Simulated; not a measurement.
# NbGaSe3: what a guessed cell relaxes into, part 3 of 3

The task: take a trial cell of NbGaSe3 to zero force and stress.

DFT PBE, scalar-relativistic, plane waves, PAW. The steps go on from the part before.

## (4) Final relaxation

The end of the coarse run is made exact in the group found at a tolerance of 0.06 Å and reduced to its primitive cell.

input.yaml

```yaml
crystal:
  lattice:
    - [5.0659618747, 0.0, 0.0]
    - [0.0, 5.0659618747, 0.0]
    - [0.0, 0.0, 5.0659618747]
  atoms:
    - { symbol: Nb, position: [0.0, 0.0, 0.0] }
    - { symbol: Ga, position: [0.5, 0.5, 0.5] }
    - { symbol: Se, position: [0.5, 0.0, 0.0] }
    - { symbol: Se, position: [0.0, 0.5, 0.0] }
    - { symbol: Se, position: [0.0, 0.0, 0.5] }
basis:
  ecutwfc: 420
kpoints:
  mp_grid: { grid: [8, 8, 8] }
hamiltonian:
  xc: pbe
scf:
  occupations: { method: gaussian, width: 0.1 }
output:
  forces: true
  stress: true
  eigenvalues: true
relax:
  adjacent_minimum: "off"
  f_tol: 0.01
  max_steps: 80
  cell: { stress_tol: 0.05 }
```

Command:

```sh
dft run input.yaml --threads 1 --pin off --max-ram 2560MiB --backend cpu --events-out ev --progress --plain --runs-dir out
```

The program printed:

```text
Warning: RAYON_NUM_THREADS=1 ignored (pool sized by the plan → 1); use --threads N
Engine: dft, x86_64-unknown-linux-gnu
Pseudopotentials: kind: paw
Pseudopotential: Nb, paw, valence charge 13, recommended cutoff 420 eV (normal), Nb.paw
Pseudopotential: Ga, paw, valence charge 13, recommended cutoff 420 eV (normal), Ga.paw
Pseudopotential: Se, paw, valence charge 16, recommended cutoff 420 eV (normal), Se.paw
Functional definition: PBE
  parameter kappa = 0.804
  parameter beta = 0.06672455060314922
  exchange = pbe_x(kappa = kappa, mu = beta*pi^2/3)
  correlation = pbe_c(beta = beta)
Crystal: 5 atoms, lattice volume = 130.013 Å³
Basis set: ecut = 420 eV, 2517 PW (Γ), exchange–correlation on 72×72×72 points (8 copies of the dense FFT grid, shifted against one another)
Bands: 45, of which v1, the nominal top of the filled ones, is band 37 counted from 1 (36 counted from 0)
Symmetry: 48 space group operations
Space group: Pm-3m (ITA 221), of the structure as read, at distance tolerance 5.1e-5 Å
k-points: 35 of 512
Non-local potential: Nb, projectors of the file, l = 0: 3, l = 1: 2, l = 2: 2, l = 3: 1
Non-local potential: Ga, projectors of the file, l = 0: 2, l = 1: 2, l = 2: 3, l = 3: 1
Non-local potential: Se, projectors of the file, l = 0: 2, l = 1: 2, l = 2: 3, l = 3: 1
PAW form: soft (Blöchl's): semilocal exchange-correlation on the pseudo side does not see the compensation charge
PAW one-centre angular grid: Nb, 590 points (default); XC on 64 Gauss nodes
PAW one-centre angular grid: Ga, 590 points (default); XC on 64 Gauss nodes
PAW one-centre angular grid: Se, 590 points (default); XC on 64 Gauss nodes
Initial density: superposition of atomic densities (neutral atoms: chi_scale 0, normalization atom), corrected by the library's trained network
Initial wavefunctions: pseudopotential atomic-orbital guess
Functional: x = pbe(κ = 0.804, μ = 0.2195149727645171), c = pbe(β = 0.06672455060314922)
SCF iter   1: F=—  HF=-24744.005214 eV  |F-HF|=—  |Δ(HF+E_count)|=         —  Δρ=6.28e-3  dr2=1.42e-1  ethr=1.77e-3  ⟨swp⟩=6.5  Hψ=5669  notcnv=0  defer=1
preconditioner: auto → LDOS  [metal: Δε(μ)=0.017 eV  Ē_g=10.384 eV  σ=0.100 eV  W_gap=0.10  n_scr=32 (ndim 8)  ℏωp=19.5 eV  f_vac=0.031  D(μ)=4.06/eV (n_scr^D=26)  β→1.0]
SCF iter   2: F=—  HF=-24743.992476 eV  |F-HF|=—  |Δ(HF+E_count)|=   1.27e-2  Δρ=1.84e-3  dr2=9.19e-3  ethr=1.92e-4  ⟨swp⟩=2.0  Hψ=2190  notcnv=0  defer=36
SCF iter   3: F=—  HF=-24743.991656 eV  |F-HF|=—  |Δ(HF+E_count)|=   8.20e-4  Δρ=4.13e-4  dr2=3.24e-4  ethr=1.24e-5  ⟨swp⟩=2.1  Hψ=1798  notcnv=0  defer=36
SCF iter   4: F=—  HF=-24743.991694 eV  |F-HF|=—  |Δ(HF+E_count)|=   3.82e-5  Δρ=3.10e-4  dr2=8.77e-5  ethr=4.38e-7  ⟨swp⟩=2.0  Hψ=2104  notcnv=0  defer=36
SCF iter   5: F=—  HF=-24743.991607 eV  |F-HF|=—  |Δ(HF+E_count)|=   8.73e-5  Δρ=3.89e-5  dr2=1.31e-6  ethr=1.18e-7  ⟨swp⟩=2.0  Hψ=2061  notcnv=0  defer=35
SCF iter   6: F=—  HF=-24743.991520 eV  |F-HF|=—  |Δ(HF+E_count)|=   8.71e-5  Δρ=1.18e-5  dr2=1.54e-7  ethr=1.35e-10  ⟨swp⟩=9.2  Hψ=7447  notcnv=0
SCF iter   7: F=-24743.991520 eV  HF=-24743.991520 eV  |F-HF|=1.75e-9  |Δ(HF+E_count)|=   1.13e-8  Δρ=2.83e-6  dr2=8.48e-9  ethr=1.35e-10  ⟨swp⟩=4.1  Hψ=5574  notcnv=0
SCF 1 converged in 7 iterations: F = -24743.991520 eV  dr2 = 8.48e-9
relax step   1: F+E_penalty+E_count = -24743.99151987 eV  Δ(F+E_penalty+E_count) = +0.000e0 eV  max|allowed force component| = 1.388e-29 eV/Å  Δτ_max = 0.0000 Å  P = +0.518 GPa  Ω = 130.013 Å³  (7 SCF iters, dr2 threshold 1.00e-7 eV, accepted)
Crystal: 5 atoms, lattice volume = 131.332 Å³
Basis set: ecut = 420 eV, 2553 PW (Γ), exchange–correlation on 72×72×72 points (8 copies of the dense FFT grid, shifted against one another)
Initial density: handed on by an earlier stage of this run
Initial wavefunctions: those handed on with the density
iter 1 solved again at ethr=5.32e-6 eV; its pass at ethr=3.10e-3 eV (dr2=3.94e-3 eV) is discarded
SCF iter   1: F=—  HF=-24743.993448 eV  |F-HF|=—  |Δ(HF+E_count)|=         —  Δρ=1.05e-3  dr2=3.72e-3  ethr=5.32e-6  ⟨swp⟩=2.2  Hψ=6491  notcnv=0
preconditioner: auto → LDOS  [metal: Δε(μ)=0.004 eV  Ē_g=10.294 eV  σ=0.100 eV  W_gap=0.02  n_scr=32 (ndim 8)  ℏωp=19.4 eV  f_vac=0.032  D(μ)=4.86/eV (n_scr^D=32)  β→1.0]
SCF iter   2: F=—  HF=-24743.993014 eV  |F-HF|=—  |Δ(HF+E_count)|=   4.33e-4  Δρ=2.70e-4  dr2=9.46e-5  ethr=5.03e-6  ⟨swp⟩=1.3  Hψ=1603  notcnv=0
SCF iter   3: F=—  HF=-24743.992924 eV  |F-HF|=—  |Δ(HF+E_count)|=   8.97e-5  Δρ=1.43e-4  dr2=1.67e-5  ethr=1.28e-7  ⟨swp⟩=2.0  Hψ=2165  notcnv=0
SCF iter   4: F=—  HF=-24743.992907 eV  |F-HF|=—  |Δ(HF+E_count)|=   1.78e-5  Δρ=3.17e-5  dr2=1.58e-6  ethr=2.26e-8  ⟨swp⟩=2.0  Hψ=2117  notcnv=0
SCF iter   5: F=-24743.992907 eV  HF=-24743.992907 eV  |F-HF|=4.95e-8  |Δ(HF+E_count)|=   1.60e-7  Δρ=6.03e-6  dr2=7.28e-8  ethr=6.76e-10  ⟨swp⟩=5.2  Hψ=6298  notcnv=0
SCF 2 converged in 5 iterations: F = -24743.992907 eV  dr2 = 7.28e-8
relax step   2: F+E_penalty+E_count = -24743.99290674 eV  Δ(F+E_penalty+E_count) = -1.387e-3 eV  max|allowed force component| = 1.557e-29 eV/Å  Δτ_max = 0.0000 Å  P = -0.144 GPa  Ω = 131.332 Å³  energy of the carried Pulay correction = -1.272e-4 eV  (5 SCF iters, dr2 threshold 5.00e-7 eV, accepted)
Crystal: 5 atoms, lattice volume = 131.043 Å³
iter 1 solved again at ethr=2.31e-7 eV; its pass at ethr=3.10e-3 eV (dr2=1.71e-4 eV) is discarded
SCF iter   1: F=—  HF=-24743.993179 eV  |F-HF|=—  |Δ(HF+E_count)|=         —  Δρ=2.23e-4  dr2=1.67e-4  ethr=2.31e-7  ⟨swp⟩=2.2  Hψ=6412  notcnv=0
preconditioner: auto → LDOS  [metal: Δε(μ)=0.012 eV  Ē_g=10.308 eV  σ=0.100 eV  W_gap=0.07  n_scr=32 (ndim 8)  ℏωp=19.5 eV  f_vac=0.031  D(μ)=5.00/eV (n_scr^D=32)  β→1.0]
SCF iter   2: F=—  HF=-24743.993161 eV  |F-HF|=—  |Δ(HF+E_count)|=   1.83e-5  Δρ=5.98e-5  dr2=3.92e-6  ethr=2.25e-7  ⟨swp⟩=1.3  Hψ=1600  notcnv=0
SCF iter   3: F=—  HF=-24743.993068 eV  |F-HF|=—  |Δ(HF+E_count)|=   9.22e-5  Δρ=3.78e-5  dr2=1.15e-6  ethr=5.29e-9  ⟨swp⟩=2.0  Hψ=2191  notcnv=0
SCF iter   4: F=—  HF=-24743.993067 eV  |F-HF|=—  |Δ(HF+E_count)|=   1.25e-6  Δρ=7.76e-6  dr2=9.58e-8  ethr=1.56e-9  ⟨swp⟩=2.0  Hψ=2105  notcnv=0
SCF iter   5: F=-24743.993067 eV  HF=-24743.993067 eV  |F-HF|=2.74e-9  |Δ(HF+E_count)|=   7.81e-9  Δρ=1.32e-6  dr2=3.62e-9  ethr=7.01e-11  ⟨swp⟩=4.1  Hψ=5285  notcnv=0
SCF 3 converged in 5 iterations: F = -24743.993067 eV  dr2 = 3.62e-9
relax step   3: F+E_penalty+E_count = -24743.99306723 eV  Δ(F+E_penalty+E_count) = -1.605e-4 eV  max|allowed force component| = 2.850e-29 eV/Å  Δτ_max = 0.0000 Å  P = -0.002 GPa  Ω = 131.043 Å³  energy of the carried Pulay correction = -9.943e-5 eV  (5 SCF iters, dr2 threshold 5.19e-8 eV, accepted)
Initial wavefunctions: pseudopotential atomic-orbital guess (no wavefunctions were taken with the density)
iter 1 solved again at ethr=2.16e-7 eV; its pass at ethr=3.10e-3 eV (dr2=1.60e-4 eV) is discarded
SCF iter   1: F=—  HF=-24743.991428 eV  |F-HF|=—  |Δ(HF+E_count)|=         —  Δρ=2.63e-4  dr2=2.05e-6  ethr=2.16e-7  ⟨swp⟩=3.0  Hψ=9358  notcnv=0
preconditioner: auto → LDOS  [metal: Δε(μ)=0.012 eV  Ē_g=10.308 eV  σ=0.100 eV  W_gap=0.07  n_scr=32 (ndim 8)  ℏωp=19.5 eV  f_vac=0.031  D(μ)=4.97/eV (n_scr^D=32)  β→1.0]
SCF iter   2: F=—  HF=-24743.993158 eV  |F-HF|=—  |Δ(HF+E_count)|=   1.73e-3  Δρ=7.09e-6  dr2=1.45e-7  ethr=2.77e-9  ⟨swp⟩=2.0  Hψ=2739  notcnv=0
SCF iter   3: F=—  HF=-24743.993158 eV  |F-HF|=—  |Δ(HF+E_count)|=   3.49e-8  Δρ=4.72e-6  dr2=2.27e-8  ethr=1.96e-10  ⟨swp⟩=2.0  Hψ=2229  notcnv=0
SCF iter   4: F=—  HF=-24743.993158 eV  |F-HF|=—  |Δ(HF+E_count)|=   7.85e-9  Δρ=2.59e-6  dr2=5.88e-9  ethr=3.07e-11  ⟨swp⟩=2.0  Hψ=2133  notcnv=0
SCF iter   5: F=—  HF=-24743.993158 eV  |F-HF|=—  |Δ(HF+E_count)|=   1.23e-9  Δρ=8.70e-7  dr2=1.01e-9  ethr=7.94e-12  ⟨swp⟩=2.0  Hψ=2092  notcnv=0
SCF iter   6: F=-24743.993158 eV  HF=-24743.993158 eV  |F-HF|=4.73e-11  |Δ(HF+E_count)|=  2.33e-10  Δρ=2.14e-7  dr2=4.10e-11  ethr=1.00e-12  ⟨swp⟩=3.0  Hψ=6373  notcnv=0
SCF 4 converged in 6 iterations: F = -24743.993158 eV  dr2 = 4.10e-11
relax step   4: F+E_penalty+E_count = -24743.99315798 eV  Δ(F+E_penalty+E_count) = -9.075e-5 eV  max|allowed force component| = 1.872e-29 eV/Å  Δτ_max = 0.0000 Å  P = -0.003 GPa  Ω = 131.043 Å³  stress off target by 2.62e-3 GPa  SCF on the basis re-selected at this cell (its energy is not comparable with the rows above)  (6 SCF iters)
basis re-selected at this cell: Δ(F+E_penalty+E_count) = -9.075e-5 eV, ΔP = -0.000 GPa vs the last step (what re-selecting the basis moved, of the pressure what is left beyond the Pulay correction that the steps carried, after the strain that the cell walked since its last selection, with what the two solves' SCF thresholds leave and, on support functions, any second-order correction that the steps lacked; it is no measure of the basis error at this ecutwfc). This SCF's stress stands 2.62e-3 GPa from its target on what of the cell is left free (relax.cell.stress_tol is 5.00e-2 GPa) and its largest allowed force component is 1.87e-29 eV/Å (relax.f_tol is 1.00e-2 eV/Å): within both
SCF converged after 6 iterations
Free energy (F): -24743.993158 eV
Harris-Foulkes:  -24743.993158 eV  (|F-HF|=4.73e-11)
Internal energy: -24743.968290 eV  (E = F + TS)
E sigma→0 (E₀):  -24743.980724 eV
Entropy (-TS):   -0.024868 eV (-4.974 meV/atom)
Fermi energy:    7.850425 eV
--- Per-component energies (eV) ---
  E_band       = -1427.526085
  E_kinetic    = 859.143015
  E_local      = -10791.571071  (includes V_loc(G=0)·N_el)
  E_nonlocal   = -1249.839761
  E_hartree    = 5082.419992
  E_xc         = -555.518526
  E_vxc        = -562.354773  (∫ρ·V_xc dr)
  E_paw        = -10787.759528  (= ΣΔE_a)
  E_vpaw       = 152.258357  (= ΣTr[D̂ρ^β])
  E_aug_tail   = -0.001880  (compensation charges beyond the density's cutoff)
  E_ewald      = -7300.840531
  E_smearing   = -0.024868  (= −TS)
  E_closure    = 0.000000  (closes the sum)
  Σ components = -24743.993158   (vs F -24743.993158, Δ=0.00e0)
--- Forces (eV/Å), atoms counted from 1 ---
  atom   1  Nb     0.00000000    -0.00000000    -0.00000000
  atom   2  Ga     0.00000000     0.00000000     0.00000000
  atom   3  Se     0.00000000    -0.00000000     0.00000000
  atom   4  Se    -0.00000000     0.00000000     0.00000000
  atom   5  Se     0.00000000     0.00000000     0.00000000
  max |Σ_I F_I| component: 8.70e-29 eV/Å
--- Stress (GPa, compression-positive) ---
       -0.002623       0.000000       0.000000
        0.000000      -0.002623      -0.000000
        0.000000      -0.000000      -0.002623
  P = ⅓ Tr σ = -0.0026 GPa (-0.026 kbar)
--- Band table (eV; the first three rows and the last of 35) ---
  k-point 0: bands = ["-48.1627", "-39.5067", "-39.5067", "-39.5042", "-39.4890", "-39.4890", "-39.4890", "-39.4868", "-39.4868", "-39.4868", "-39.4827", "-39.4827", "-39.4827", "-39.4827", "-39.4827", "-39.4818", "-24.2343", "-24.2343", "-24.2343", "-7.1487", "-7.1487", "-7.1455", "-7.1455", "-7.1455", "-5.6937", "-4.5162", "-4.5162", "3.3359", "4.0489", "4.0489", "4.0489", "6.7072", "6.7072", "6.7072", "7.0673", "7.0673", "7.0673", "7.1961", "7.1961", "7.1961", "8.8872", "8.8872", "11.8961", "11.8961", "11.8961"]
  k-point 1: bands = ["-48.1626", "-39.5069", "-39.5067", "-39.5044", "-39.4890", "-39.4889", "-39.4889", "-39.4869", "-39.4869", "-39.4868", "-39.4827", "-39.4827", "-39.4827", "-39.4827", "-39.4827", "-39.4818", "-24.2346", "-24.2343", "-24.2343", "-7.1484", "-7.1484", "-7.1457", "-7.1457", "-7.1455", "-5.6437", "-4.5144", "-4.5139", "3.1069", "4.0889", "4.0889", "4.1436", "6.2059", "6.2059", "6.6291", "6.7130", "7.0466", "7.0466", "7.0727", "7.7984", "7.7984", "8.8913", "9.4579", "11.4585", "11.7185", "11.7185"]
  k-point 2: bands = ["-48.1624", "-39.5073", "-39.5067", "-39.5047", "-39.4890", "-39.4887", "-39.4887", "-39.4872", "-39.4872", "-39.4868", "-39.4827", "-39.4827", "-39.4827", "-39.4827", "-39.4826", "-39.4819", "-24.2352", "-24.2341", "-24.2341", "-7.1480", "-7.1476", "-7.1459", "-7.1459", "-7.1455", "-5.5159", "-4.5134", "-4.5082", "2.7919", "3.9011", "4.2094", "4.2094", "5.6043", "5.6043", "6.4535", "6.4545", "7.0860", "7.0920", "7.0920", "8.5357", "8.5357", "8.8995", "9.9944", "10.7935", "11.3692", "11.3692"]
  k-point 34: bands = ["-48.1611", "-39.5081", "-39.5081", "-39.5081", "-39.4881", "-39.4881", "-39.4881", "-39.4878", "-39.4878", "-39.4878", "-39.4830", "-39.4825", "-39.4825", "-39.4823", "-39.4823", "-39.4823", "-24.2350", "-24.2350", "-24.2350", "-7.1495", "-7.1495", "-7.1495", "-7.1448", "-7.1448", "-4.4261", "-4.4261", "-4.4261", "2.0804", "3.2036", "3.2786", "3.2786", "3.2786", "3.3784", "3.3784", "8.0981", "8.0981", "8.0981", "9.1110", "9.1110", "9.1110", "12.5292", "12.5292", "12.5292", "13.6622", "13.6622"]
--- Relaxed structure (3 steps of the walk, 3 accepted, 1 SCFs on fresh bases) ---
  F+E_penalty+E_count = -24743.99315798 eV   max|allowed force component| = 1.872e-29 eV/Å   (the final SCF, on the basis selected at the relaxed cell)
  cell:  # Å, volume = 131.0426 Å³
    - [5.0793031879894075, -1.2789378536946488e-34, 1.925929944387236e-34]
    - [6.4247819238542955e-34, 5.0793031879894075, -1.2839532962581572e-34]
    - [1.925929944387236e-34, -1.2839532962581572e-34, 5.0793031879894075]
  atoms:
    - { symbol: Nb, position: [7.1281994122981396e-37, 1.6830470835281956e-37, 1.8810526226619333e-37] }
    - { symbol: Ga, position: [0.49999999999999994, 0.49999999999999994, 0.49999999999999994] }
    - { symbol: Se, position: [0.49999999999999994, -7.920221568195069e-38, 8.91024926528642e-38] }
    - { symbol: Se, position: [-8.712243725921392e-37, 0.49999999999999994, -5.940166176425338e-38] }
    - { symbol: Se, position: [-4.752132941438444e-37, -1.7820498532013194e-37, 0.49999999999999994] }
```

Run time: 24 s. Hardware: 1 thread of Intel Xeon 6975P-C (Granite Rapids), shared host; peak memory 0.53 GiB.

The steps of the relaxation:

| step | energy from step 1 (eV/cell) | largest force component (eV/Å) | pressure (GPa) | volume (Å³) |
| --- | --- | --- | --- | --- |
| 1 | 0.0000 | 0.0000 | 0.52 | 130.01 |
| 2 | -0.0014 | 0.0000 | -0.14 | 131.33 |
| 3 | -0.0015 | 0.0000 | 0.00 | 131.04 |
| 4 | -0.0016 | 0.0000 | 0.00 | 131.04 |

Step 1 is the start. Step 4 repeats the geometry before it on a plane-wave basis chosen anew for that cell, so its energy need not be comparable with the rows above.

|  | before | after | change |
| --- | --- | --- | --- |
| a (Å) | 5.066 | 5.079 | +0.3 % |
| b (Å) | 5.066 | 5.079 | +0.3 % |
| c (Å) | 5.066 | 5.079 | +0.3 % |
| volume (Å³/atom) | 26.00 | 26.21 | +0.8 % |
| shortest distance (Å) | 2.533 | 2.540 | +0.3 % |
| space group (0.01 Å) | Pm-3m | Pm-3m | same |

Forces and stress were held to the start's 48 operations: a distortion of lower symmetry was not tested.

## (5) Results

The summary covers parts 1 to 3. Changes of volume or cell count from the first structure of part 1.

| quantity | value |
| --- | --- |
| symmetry at the end (tolerance 0.05 Å) | space group Pm-3m (No. 221) |
| conventional cell | a = 5.079 Å, b = 5.079 Å, c = 5.079 Å, α = 90.00°, β = 90.00°, γ = 90.00° |
| volume | 26.21 Å³/atom |
| energy over the elements | -0.29 eV/atom |
| gap on the mesh | none (metal) |

In words: The space group Pm-3m (No. 221) is kept, and the volume per atom grows by 35.5 % from the first guess. It lies below the elements, which doesn't yet make it stable: competing phases were not computed in this session. No finished test with a distortion of lower symmetry is shown, so the end may be a saddle point. Other magnetic orders were not searched.
